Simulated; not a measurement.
# Rb2O3: a trial structure relaxed

Aim: relax Rb2O3 from this start, La2O3 type (P321, No. 150), and see where it ends.

Computed with an electronic-structure code (DFT PBE, scalar-relativistic, plane waves, PAW, unless a step's input says otherwise).

2 further runs of the same task are left out: 2 set aside as unsound or not needed.

## Step 1: Starting point

It takes space group P321 (No. 150, trigonal). The conventional cell has a = 4.205 Å, b = 4.205 Å, c = 6.548 Å, α = 90.00°, β = 90.00°, γ = 120.00°. Around Rb (site symmetry 3) lie 3 O at 2.29 Å. O (site symmetry 2) is surrounded by 2 O at 1.82 Å and 2 Rb at 2.29 Å.

Coordinates:

```cif
data_structure
_symmetry_space_group_name_H-M 'P321'
_symmetry_Int_Tables_number 150
_cell_length_a 4.2050
_cell_length_b 4.2050
_cell_length_c 6.5482
_cell_angle_alpha 90.000
_cell_angle_beta 90.000
_cell_angle_gamma 120.000
_cell_volume 100.27
loop_
_atom_site_label
_atom_site_type_symbol
_atom_site_symmetry_multiplicity
_atom_site_Wyckoff_symbol
_atom_site_fract_x
_atom_site_fract_y
_atom_site_fract_z
_atom_site_occupancy
Rb1 Rb 2 d 0.33333 0.66667 0.25000 1
O1 O 3 e 0.25000 0.25000 0.00000 1
```

## Step 2: Quick check of gap, pressure and forces

File input.yaml:

```yaml
crystal:
  lattice:
    - [4.2049774969, 0.0, 0.0]
    - [-2.1024887484, 3.6416173346, 0.0]
    - [0.0, 0.0, 6.5482091141]
  atoms:
    - { symbol: Rb, position: [0.3333333333, 0.6666666667, 0.25] }
    - { symbol: Rb, position: [0.6666666667, 0.3333333333, 0.75] }
    - { symbol: O, position: [0.25, 0.25, 0.0] }
    - { symbol: O, position: [0.75, 0.0, 0.0] }
    - { symbol: O, position: [0.0, 0.75, 0.0] }
basis:
  ecutwfc: 420
kpoints:
  mp_grid: { grid: [6, 6, 4] }
hamiltonian:
  xc: pbe
scf:
  occupations: { method: gaussian, width: 0.1 }
  lower_state_search: "off"
output:
  forces: true
  stress: true
  eigenvalues: true
```

Started as:

```bash
> dft run input.yaml --threads 1 --pin off --max-ram 2560MiB --backend cpu --events-out ev --progress --plain --runs-dir out
```

Standard output, shortened:

```text
Warning: RAYON_NUM_THREADS=1 ignored (pool sized by the plan → 1); use --threads N
[...]
Pseudopotentials: kind: paw
Pseudopotential: Rb, paw, valence charge 9, recommended cutoff 420 eV (normal), Rb.paw
Pseudopotential: O, paw, valence charge 6, recommended cutoff 420 eV (normal), O.paw
Functional definition: PBE
[...]
Crystal: 5 atoms, lattice volume = 100.272 Å³
Basis set: ecut = 420 eV, 1923 PW (Γ), exchange–correlation on 60×60×90 points (8 copies of the dense FFT grid, shifted against one another)
Bands: 23, of which v1, the nominal top of the filled ones, is band 18 counted from 1 (17 counted from 0)
Symmetry: 6 space group operations
Space group: P321 (ITA 150), of the structure as read, at distance tolerance 4.6e-5 Å
[...]
SCF converged after 8 iterations
Free energy (F): -8227.295423 eV
[...]
E sigma→0 (E₀):  -8227.281498 eV
Entropy (-TS):   -0.027851 eV (-5.570 meV/atom)
Fermi energy:    5.869444 eV
[...]
--- Forces (eV/Å), atoms counted from 1 ---
  atom   1  Rb     0.00000000    -0.00000000     3.96180746
  atom   2  Rb    -0.00000000     0.00000000    -3.96180746
  atom   3  O     -0.68471047    -1.18595332    -0.00000000
  atom   4  O      1.36942093    -0.00000000    -0.00000000
  atom   5  O     -0.68471047     1.18595332    -0.00000000
[...]
--- Stress (GPa, compression-positive) ---
       12.644085       0.000000       0.000000
        0.000000      12.644085       0.000000
        0.000000       0.000000      21.401712
  P = ⅓ Tr σ = 15.5633 GPa (155.633 kbar)
--- Band table (eV; the first three rows and the last of 24) ---
[... band rows left out ...]
[...]
```

It took 3.8 s on 1 thread of AMD EPYC 7B13 (Zen 3), shared host; peak memory 0.37 GiB.

The probe gives pressure 15.6 GPa, largest force 3.96 eV/Å, gap on this mesh none (metal). With stress or forces this large, a rough relaxation on a coarse mesh goes ahead of the careful one.

(Continued in part 2 of 4.)
